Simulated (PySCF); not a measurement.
# C₇H₅F₂O−: runs on many settings, part 2 of 2

PySCF 2.14.0. Atoms count from 0. Earlier steps stand in the parts before.

## 5. Spin-spin couplings: HCTH407/def2-SVPD in chloroform

Job settings and geometry (Å):

```
{"job": {"kind": "j", "xc": "HCTH407", "basis": "def2-SVPD", "solvent": "chloroform", "scf": {"damp": 0.2, "conv": 1e-08}}, "charge": -1, "multiplicity": 1}
O      1.108902     2.045751    -0.752693
C      0.273283     1.172000    -0.412123
C     -1.141673     1.396163    -0.410439
C     -2.039100     0.433153    -0.036210
C     -1.621016    -0.833668     0.368447
C     -0.266642    -1.106236     0.386549
C      0.658883    -0.149680     0.012816
C      2.110379    -0.437910     0.031290
F      2.591665    -0.814117     1.272250
F      2.480985    -1.501174    -0.772098
H     -1.487648     2.374777    -0.721301
H     -3.102744     0.657861    -0.052522
H     -2.342485    -1.585753     0.662044
H      0.087866    -2.083657     0.697652
H      2.684931     0.440478    -0.295575
```

Method: HCTH407/def2-SVPD indirect spin-spin coupling, non-relativistic, IEF-PCM chloroform.

The program printed:

```text
damping 0.20 in the first 6 cycles
final grid: 139736 points
cycle   1  E = -544.0337965193  dE =  1.351e+00  |g| = 1.151e+00  |ddm| = 1.201e+01
cycle   2  E = -543.4598343186  dE =  5.740e-01  |g| = 1.972e+00  |ddm| = 8.690e+00
cycle   3  E = -542.9215110070  dE =  5.383e-01  |g| = 2.601e+00  |ddm| = 9.373e+00
cycle   4  E = -535.9025532474  dE =  7.019e+00  |g| = 4.027e+00  |ddm| = 1.645e+02
cycle   5  E = -505.9065612633  dE =  3.000e+01  |g| = 1.036e+01  |ddm| = 1.648e+02
cycle   6  E = -408.5780559957  dE =  9.733e+01  |g| = 1.865e+01  |ddm| = 4.780e+02
cycle   7  E = -374.9490935029  dE =  3.363e+01  |g| = 1.942e+01  |ddm| = 5.451e+02
cycle   8  E = -489.9839953962  dE = -1.150e+02  |g| = 8.578e+00  |ddm| = 3.776e+02
cycle   9  E = -427.3670804840  dE =  6.262e+01  |g| = 1.435e+01  |ddm| = 2.189e+02
cycle  10  E = -530.8642962825  dE = -1.035e+02  |g| = 6.147e+00  |ddm| = 1.545e+02
cycle  11  E = -535.5612326762  dE = -4.697e+00  |g| = 4.952e+00  |ddm| = 2.151e+01
cycle  12  E = -542.4829456449  dE = -6.922e+00  |g| = 2.691e+00  |ddm| = 1.065e+01
cycle  13  E = -542.8812080473  dE = -3.983e-01  |g| = 2.171e+00  |ddm| = 1.043e+01
cycle  14  E = -544.2244896949  dE = -1.343e+00  |g| = 5.812e-01  |ddm| = 6.767e+00
cycle  15  E = -544.2935227411  dE = -6.903e-02  |g| = 2.857e-01  |ddm| = 1.962e+00
cycle  16  E = -544.3063078374  dE = -1.279e-02  |g| = 1.746e-01  |ddm| = 8.666e-01
cycle  17  E = -544.3139756126  dE = -7.668e-03  |g| = 4.783e-02  |ddm| = 4.423e-01
cycle  18  E = -544.3144713307  dE = -4.957e-04  |g| = 1.994e-02  |ddm| = 1.297e-01
cycle  19  E = -544.3145482618  dE = -7.693e-05  |g| = 1.064e-02  |ddm| = 6.813e-02
cycle  20  E = -544.3145643456  dE = -1.608e-05  |g| = 6.071e-03  |ddm| = 3.337e-02
cycle  21  E = -544.3145712703  dE = -6.925e-06  |g| = 2.762e-03  |ddm| = 1.709e-02
cycle  22  E = -544.3145728030  dE = -1.533e-06  |g| = 7.115e-04  |ddm| = 6.336e-03
cycle  23  E = -544.3145728871  dE = -8.404e-08  |g| = 3.904e-04  |ddm| = 2.137e-03
cycle  24  E = -544.3145729174  dE = -3.032e-08  |g| = 1.258e-04  |ddm| = 1.137e-03
cycle  25  E = -544.3145729189  dE = -1.481e-09  |g| = 9.878e-05  |ddm| = 4.163e-04
converged SCF energy = -544.3145729189

Indirect spin-spin couplings (Hz)
  i      j    bonds     total        FC       PSO       DSO        SD
  0 O    8 F    4     -3.917    -4.994     0.782     0.068     0.227
  0 O    9 F    4     -3.924    -5.005     0.788     0.068     0.225
  0 O   10 H    3     -0.893    -1.485     0.582     0.009         -
  0 O   11 H    4     -0.252    -0.280    -0.168     0.196         -
  0 O   12 H    5      1.029     0.890    -0.064     0.203         -
  0 O   13 H    4     -0.648    -0.770    -0.088     0.210         -
  0 O   14 H    4      0.604     0.648     0.273    -0.317         -
  1 C    8 F    3     11.403    10.958     1.408    -0.092    -0.870
  1 C    9 F    3     11.428    10.986     1.406    -0.092    -0.872
  1 C   10 H    2     -3.589    -2.729    -0.811    -0.050         -
  1 C   11 H    3      9.707     9.874     0.192    -0.360         -
  1 C   12 H    4     -1.262    -1.176     0.232    -0.317         -
  1 C   13 H    3      8.105     8.292     0.152    -0.339         -
  1 C   14 H    3      1.938     2.151    -0.554     0.342         -
  2 C   10 H    1    172.119   170.680     0.400     1.040         -
  2 C   11 H    2     -2.967    -1.647    -1.011    -0.309         -
  2 C   12 H    3      7.635     7.964     0.151    -0.480         -
  2 C   13 H    4     -2.567    -2.413     0.233    -0.387         -
  2 C   14 H    4     -0.277    -0.242     0.173    -0.208         -
  3 C    8 F    5      4.812     5.185     0.121    -0.174    -0.320
  3 C    9 F    5      4.828     5.202     0.120    -0.174    -0.321
  3 C   10 H    2     -3.042    -1.741    -0.986    -0.315         -
  3 C   11 H    1    170.467   169.258     0.258     0.950         -
  3 C   12 H    2     -1.330    -0.257    -0.757    -0.316         -
  3 C   13 H    3     11.431    11.682     0.206    -0.456         -
  4 C    8 F    4     -3.419    -3.173    -0.148    -0.153     0.055
  4 C    9 F    4     -3.425    -3.179    -0.148    -0.153     0.055
  4 C   10 H    3      9.340     9.647     0.170    -0.477         -
  4 C   11 H    2     -2.413    -1.386    -0.736    -0.291         -
  4 C   12 H    1    178.581   176.884     0.725     0.972         -
  4 C   13 H    2     -3.978    -2.844    -0.875    -0.258         -
  4 C   14 H    4      0.789     0.872     0.230    -0.313         -
  5 C    8 F    3      9.422    10.854    -1.031     0.085    -0.486
  5 C    9 F    3      9.405    10.837    -1.029     0.085    -0.487
  5 C   10 H    4     -1.585    -1.470     0.281    -0.396         -
  5 C   11 H    3     10.126    10.383     0.207    -0.464         -
  5 C   12 H    2     -1.570    -0.389    -0.893    -0.288         -
  5 C   13 H    1    175.536   174.309     0.105     1.123         -
  5 C   14 H    3      4.284     4.362     0.310    -0.387         -
  6 C    8 F    2     36.817    37.294    -1.902     0.150     1.274
  6 C    9 F    2     36.894    37.370    -1.900     0.151     1.273
  6 C   10 H    3      4.731     4.750     0.353    -0.372         -
  6 C   11 H    4     -2.258    -2.083     0.161    -0.335         -
  6 C   12 H    3      7.928     8.235     0.085    -0.391         -
  6 C   13 H    2     -5.547    -4.382    -1.100    -0.064         -
  6 C   14 H    2     -0.290    -0.109    -0.384     0.203         -
  7 C    8 F    1   -374.283  -381.117    -4.764     1.144    10.453
  7 C    9 F    1   -373.975  -380.824    -4.747     1.144    10.452
  7 C   10 H    4      2.841     2.931     0.150    -0.241         -
  7 C   11 H    5      0.249     0.328     0.180    -0.259         -
  7 C   12 H    4      0.354     0.380     0.213    -0.238         -
  7 C   13 H    3      4.873     4.863    -0.239     0.249         -
  7 C   14 H    1    209.607   208.837    -0.802     1.571         -
  8 F    9 F    2    611.575   479.259    69.707    -0.166    62.776
  8 F   10 H    5      1.100     1.294     0.710    -0.966     0.061
  8 F   11 H    6     -2.369    -2.257     0.633    -0.884     0.140
  8 F   12 H    5     -0.249     0.047     0.334    -0.675     0.046
  8 F   13 H    4     -1.335    -1.156    -0.937     0.798    -0.040
  8 F   14 H    2     70.333    73.296     0.531    -0.477    -3.017
  9 F   10 H    5      1.091     1.285     0.711    -0.965     0.061
  9 F   11 H    6     -2.380    -2.269     0.633    -0.885     0.141
  9 F   12 H    5     -0.251     0.045     0.334    -0.676     0.046
  9 F   13 H    4     -1.373    -1.195    -0.932     0.792    -0.038
  9 F   14 H    2     70.459    73.422     0.528    -0.474    -3.017
 10 H   11 H    3      6.383     6.590     0.075    -0.283         -
 10 H   14 H    5     -0.231     0.028     0.674    -0.933         -
 11 H   12 H    3      4.907     5.081     0.177    -0.352         -
 11 H   13 H    4      0.642     1.173     1.213    -1.744         -
 11 H   14 H    6     -0.298     0.025     0.825    -1.148         -
 12 H   13 H    3      5.331     5.502     0.036    -0.208         -
 13 H   14 H    4     -0.616    -0.096     1.223    -1.743         -
```

Run time: 56 s. Hardware: 1 thread of Arm Neoverse V2, shared host; peak memory 0.99 GiB.

The basis is not made for couplings: without tight functions at the nuclei these values are rough.


```
  pair  bonds  J (Hz)  Fermi contact (Hz)  dihedral (°)
 C7–F8      1  -374.1              -381.0             –
C7–H14      1   209.6               208.8             –
C4–H12      1   178.6               176.9             –
C5–H13      1   175.5               174.3             –
C2–H10      1   172.1               170.7             –
C3–H11      1   170.5               169.3             –
 F8–F9      2   611.6               479.3             –
F8–H14      2    70.4                73.4             –
 C6–F8      2    36.9                37.3             –
C6–H13      2    -5.5                -4.4             –
C4–H13      2    -4.0                -2.8             –
C1–H10      2    -3.6                -2.7             –
C3–H10      2    -3.0                -1.7             –
C2–H11      2    -3.0                -1.6             –
C4–H11      2    -2.4                -1.4             –
C3–H13      3    11.4                11.7           180
 C1–F8      3    11.4                11.0           121
C5–H11      3    10.1                10.4          -180
C1–H11      3     9.7                 9.9           180
 C5–F8      3     9.4                10.8           -59
C4–H10      3     9.3                 9.6          -180
C1–H13      3     8.1                 8.3          -180
C6–H12      3     7.9                 8.2          -180
C2–H12      3     7.6                 8.0           180
 O0–F8      4    -3.9                -5.0             –
 C4–F8      4    -3.4                -3.2             –
C7–H10      4     2.8                 2.9             –
C2–H13      4    -2.6                -2.4             –
C6–H11      4    -2.3                -2.1             –
C5–H10      4    -1.6                -1.5             –
F8–H13      4    -1.4                -1.2             –
C1–H12      4    -1.3                -1.2             –
```

The spin-dipole term was solved for some atoms only; pairs without it lack that part.

The response was solved for the nuclei of F, H alone, so couplings that need other nuclei can be missing.

Quadrupole couplings from the field gradients of the same density:

```
atom  isotope  eQq/h (MHz)     η
  O0      17O        7.504  0.81
```

Shifts (PBE0/pcseg-1, unscaled) and these couplings together give the proton spectrum at 500 MHz below.

¹H NMR δ 7.63 (t, J = 70.4 Hz, 1H), 7.12 (dt, J = 5.3, 1.4 Hz, 1H), 6.67 (ddt, J = 6.4, 4.9, 2.4 Hz, 1H), 6.07 (dt, J = 6.4, 1.1 Hz, 1H), 5.37 (t, J = 5.1 Hz, 1H).

## 6. J couplings: B97-2/cc-pVDZ in methanol

The job, as its differences from that of step 5:

```diff
@@ -1,2 +1,2 @@
-{"job": {"kind": "j", "xc": "HCTH407", "basis": "def2-SVPD", "solvent": "chloroform", "scf": {"damp": 0.2, "conv": 1e-08}}, "charge": -1, "multiplicity": 1}
+{"job": {"kind": "j", "xc": "B97-2", "basis": "cc-pVDZ", "solvent": "methanol", "grid": 3}, "charge": -1, "multiplicity": 1}
 O      1.108902     2.045751    -0.752693
```

With the program's defaults for keys left out, this is: B97-2/cc-pVDZ indirect spin-spin coupling, non-relativistic, IEF-PCM methanol.

The program printed:

```text
coarse grid: 13960 points
cycle   1  E = -544.4017476704  dE =  1.683e+00  |g| = 1.107e+00  |ddm| = 7.790e+00
cycle   2  E = -543.9259955699  dE =  4.758e-01  |g| = 1.890e+00  |ddm| = 5.443e+00
cycle   3  E = -544.6158137513  dE = -6.898e-01  |g| = 3.037e-01  |ddm| = 3.898e+00
cycle   4  E = -544.6356125321  dE = -1.980e-02  |g| = 8.167e-02  |ddm| = 5.984e-01
cycle   5  E = -544.6367795542  dE = -1.167e-03  |g| = 2.688e-02  |ddm| = 1.452e-01
cycle   6  E = -544.6369382177  dE = -1.587e-04  |g| = 7.019e-03  |ddm| = 5.533e-02
cycle   7  E = -544.6369485508  dE = -1.033e-05  |g| = 2.365e-03  |ddm| = 1.332e-02
cycle   8  E = -544.6369498793  dE = -1.328e-06  |g| = 6.696e-04  |ddm| = 4.364e-03
final grid: 190472 points
cycle   9  E = -544.6444328231  dE = -4.643e-05  |g| = 5.914e-03  |ddm| = 7.078e-02
cycle  10  E = -544.6444261360  dE =  6.687e-06  |g| = 8.270e-03  |ddm| = 2.076e-02
cycle  11  E = -544.6444392074  dE = -1.307e-05  |g| = 1.335e-03  |ddm| = 1.355e-02
cycle  12  E = -544.6444395703  dE = -3.628e-07  |g| = 2.424e-04  |ddm| = 2.557e-03
cycle  13  E = -544.6444395775  dE = -7.270e-09  |g| = 1.263e-04  |ddm| = 5.274e-04
cycle  14  E = -544.6444395810  dE = -3.437e-09  |g| = 2.648e-05  |ddm| = 2.218e-04
cycle  15  E = -544.6444395811  dE = -1.428e-10  |g| = 1.074e-05  |ddm| = 5.494e-05
converged SCF energy = -544.6444395811

Indirect spin-spin couplings (Hz)
  i      j    bonds     total        FC       PSO       DSO        SD
  0 O    8 F    4     -0.744    -1.987     0.892     0.066     0.284
  0 O    9 F    4     -0.742    -1.988     0.898     0.066     0.282
  0 O   10 H    3      0.341    -0.323     0.656     0.008         -
  0 O   11 H    4     -0.248    -0.286    -0.157     0.195         -
  0 O   12 H    5      0.616     0.461    -0.048     0.202         -
  0 O   13 H    4     -0.366    -0.490    -0.084     0.209         -
  0 O   14 H    4      0.296     0.367     0.246    -0.316         -
  1 C    8 F    3      4.731     4.371     1.304    -0.089    -0.855
  1 C    9 F    3      4.739     4.383     1.303    -0.089    -0.857
  1 C   10 H    2     -0.614     0.272    -0.837    -0.048         -
  1 C   11 H    3      5.190     5.386     0.164    -0.360         -
  1 C   12 H    4     -0.855    -0.738     0.201    -0.318         -
  1 C   13 H    3      3.464     3.664     0.138    -0.339         -
  1 C   14 H    3      1.370     1.543    -0.516     0.343         -
  2 C    8 F    4      0.466     0.296     0.210    -0.190     0.150
  2 C    9 F    4      0.470     0.299     0.211    -0.190     0.150
  2 C   10 H    1    137.977   136.611     0.315     1.051         -
  2 C   11 H    2     -0.832     0.492    -1.017    -0.307         -
  2 C   12 H    3      4.567     4.923     0.123    -0.479         -
  2 C   13 H    4     -1.655    -1.471     0.201    -0.386         -
  2 C   14 H    4     -0.369    -0.336     0.175    -0.208         -
  3 C    8 F    5      1.881     2.219     0.166    -0.173    -0.331
  3 C    9 F    5      1.887     2.226     0.165    -0.173    -0.332
  3 C   10 H    2     -0.019     1.324    -1.030    -0.312         -
  3 C   11 H    1    134.092   133.095     0.052     0.946         -
  3 C   12 H    2      0.732     1.844    -0.796    -0.316         -
  3 C   13 H    3      6.217     6.495     0.177    -0.455         -
  4 C    8 F    4     -1.369    -1.153    -0.161    -0.152     0.097
  4 C    9 F    4     -1.373    -1.157    -0.162    -0.152     0.097
  4 C   10 H    3      5.497     5.840     0.133    -0.476         -
  4 C   11 H    2      0.019     1.063    -0.754    -0.290         -
  4 C   12 H    1    141.839   140.299     0.566     0.973         -
  4 C   13 H    2     -0.563     0.592    -0.899    -0.256         -
  4 C   14 H    4      0.374     0.470     0.216    -0.312         -
  5 C    8 F    3      1.631     3.191    -1.126     0.088    -0.522
  5 C    9 F    3      1.621     3.182    -1.124     0.087    -0.524
  5 C   10 H    4     -1.165    -1.012     0.242    -0.395         -
  5 C   11 H    3      5.808     6.094     0.177    -0.463         -
  5 C   12 H    2      0.528     1.745    -0.931    -0.287         -
  5 C   13 H    1    135.677   134.623    -0.068     1.122         -
  5 C   14 H    3      2.383     2.474     0.296    -0.386         -
  6 C    8 F    2     17.232    17.038    -1.446     0.158     1.483
  6 C    9 F    2     17.249    17.053    -1.445     0.158     1.482
  6 C   10 H    3      2.756     2.791     0.336    -0.371         -
  6 C   11 H    4     -1.498    -1.304     0.141    -0.335         -
  6 C   12 H    3      4.801     5.135     0.056    -0.391         -
  6 C   13 H    2     -1.551    -0.388    -1.102    -0.061         -
  6 C   14 H    2      5.271     5.370    -0.306     0.207         -
  7 C    8 F    1   -216.777  -229.287    -1.056     1.183    12.384
  7 C    9 F    1   -216.752  -229.300    -1.028     1.182    12.394
  7 C   10 H    4      1.614     1.708     0.148    -0.242         -
  7 C   12 H    4      0.328     0.364     0.202    -0.238         -
  7 C   13 H    3      3.270     3.218    -0.199     0.251         -
  7 C   14 H    1    173.486   172.720    -0.813     1.580         -
  8 F    9 F    2    317.045   156.775    86.803    -0.118    73.585
  8 F   10 H    5      0.791     0.924     0.771    -0.962     0.059
  8 F   11 H    6     -1.135    -1.067     0.659    -0.882     0.155
  8 F   12 H    5     -0.220     0.092     0.306    -0.673     0.055
  8 F   13 H    4     -0.567    -0.568    -0.758     0.805    -0.047
  8 F   14 H    2     44.947    47.333     1.304    -0.432    -3.258
  9 F   10 H    5      0.787     0.919     0.771    -0.962     0.059
  9 F   11 H    6     -1.140    -1.073     0.659    -0.883     0.156
  9 F   12 H    5     -0.220     0.092     0.306    -0.673     0.055
  9 F   13 H    4     -0.583    -0.585    -0.752     0.800    -0.046
  9 F   14 H    2     45.003    47.392     1.301    -0.429    -3.261
 10 H   11 H    3      5.242     5.432     0.087    -0.277         -
 10 H   13 H    5     -0.335     0.292     1.143    -1.770         -
 10 H   14 H    5     -0.236     0.043     0.656    -0.935         -
 11 H   12 H    3      3.973     4.125     0.197    -0.349         -
 11 H   13 H    4      0.740     1.335     1.148    -1.743         -
 11 H   14 H    6     -0.382    -0.015     0.782    -1.149         -
 12 H   13 H    3      4.369     4.499     0.075    -0.205         -
 13 H   14 H    4     -0.831    -0.268     1.177    -1.740         -
```

Run time: 33 s. Hardware: 1 thread of Arm Neoverse V2, shared host; peak memory 0.92 GiB.

The basis is not made for couplings: without tight functions at the nuclei these values are rough.

In short: J(F8,F9) 317.0 Hz, J(C7,F8) -216.8 Hz, J(C7,H14) 173.5 Hz (means over like pairs).

## 7. Run by run: spin-spin couplings

Couplings (Hz), each a mean over the pairs like the one named, with basis size and wall time:

```
                            run  F8–F9   C7–F8  C7–H14  C4–H12  C5–H13  C2–H10  C3–H11  functions  time
HCTH407/def2-SVPD in chloroform  611.6  -374.1   209.6   178.6   175.5   172.1   170.5        249  56 s
      B97-2/cc-pVDZ in methanol  317.0  -216.8   173.5   141.8   135.7   138.0   134.1        165  33 s
```

## 8. Results

This closing draws on all 2 parts.

| quantity | value |
| --- | --- |
| ¹³C shifts against TMS (PBE0/pcseg-1) | 177.5, 133.7, 131.4, 129.2, 125.2, 125.1, 100.8 ppm |
| ¹H shifts against TMS (PBE0/pcseg-1) | 7.63, 7.12, 6.67, 6.07, 5.37 ppm |
| ¹⁷O shifts against H2O (PBE0/pcseg-1) | 303.4 ppm |
| ¹⁹F shifts against CFCl3 (PBE0/pcseg-1, means over atoms taken as alike) | -129.4 ppm |
| lowest singlet (PBE0/def2-SVPD) | 3.94 eV (315 nm), f = 0.089 |
| brightest single state of those computed | state 7, 5.28 eV, f = 0.128 |
| lowest triplet | 2.96 eV |
| largest coupling of the table (HCTH407/def2-SVPD) | ²J(F,F) F8–F9, 611.6 Hz |
| range of J(F8,F9), mean over like pairs | 317.0 to 611.6 Hz |
| property runs in this session | 5, of which 0 failed and 1 gave unsound results |

In words: Single values in the summary come from the first run of each kind that ended normally (PBE0/pcseg-1; PBE0/def2-SVPD; HCTH407/def2-SVPD), which need not be the best level. At PBE0/pcseg-1: The widest tensor belongs to O0: span 580 ppm, with a paramagnetic part of -367 ppm. NICS(1)zz of -16 ppm above the planar ring from C1 marks a diatropic (aromatic) ring current. The lowest singlet, at 3.94 eV, is HOMO→LUMO 0.97 and is bright; of the 12 states computed, the strongest absorption comes from state 7 at 5.28 eV. The lowest triplet lies 0.99 eV below the lowest singlet (triplets in Tamm-Dancoff, singlets in full TDDFT). The lowest singlet lies above −ε(HOMO); no detachment energy was computed, so the anion's states may not be bound. Of the pairs tabulated at HCTH407/def2-SVPD, F8–F9 couples most strongly (611.6 Hz; Fermi contact 479.3 Hz). Couplings across rotatable bonds belong to this one conformer; where others are populated, the observed values are averages. Density functionals describe couplings to fluorine poorly, F–F couplings above all, so those rows are rough. The coupling F8–F9, as a mean over pairs of its kind, runs from 317.0 Hz (B97-2/cc-pVDZ in methanol) to 611.6 Hz (HCTH407/def2-SVPD in chloroform). Couplings from bases without tight functions are rough.
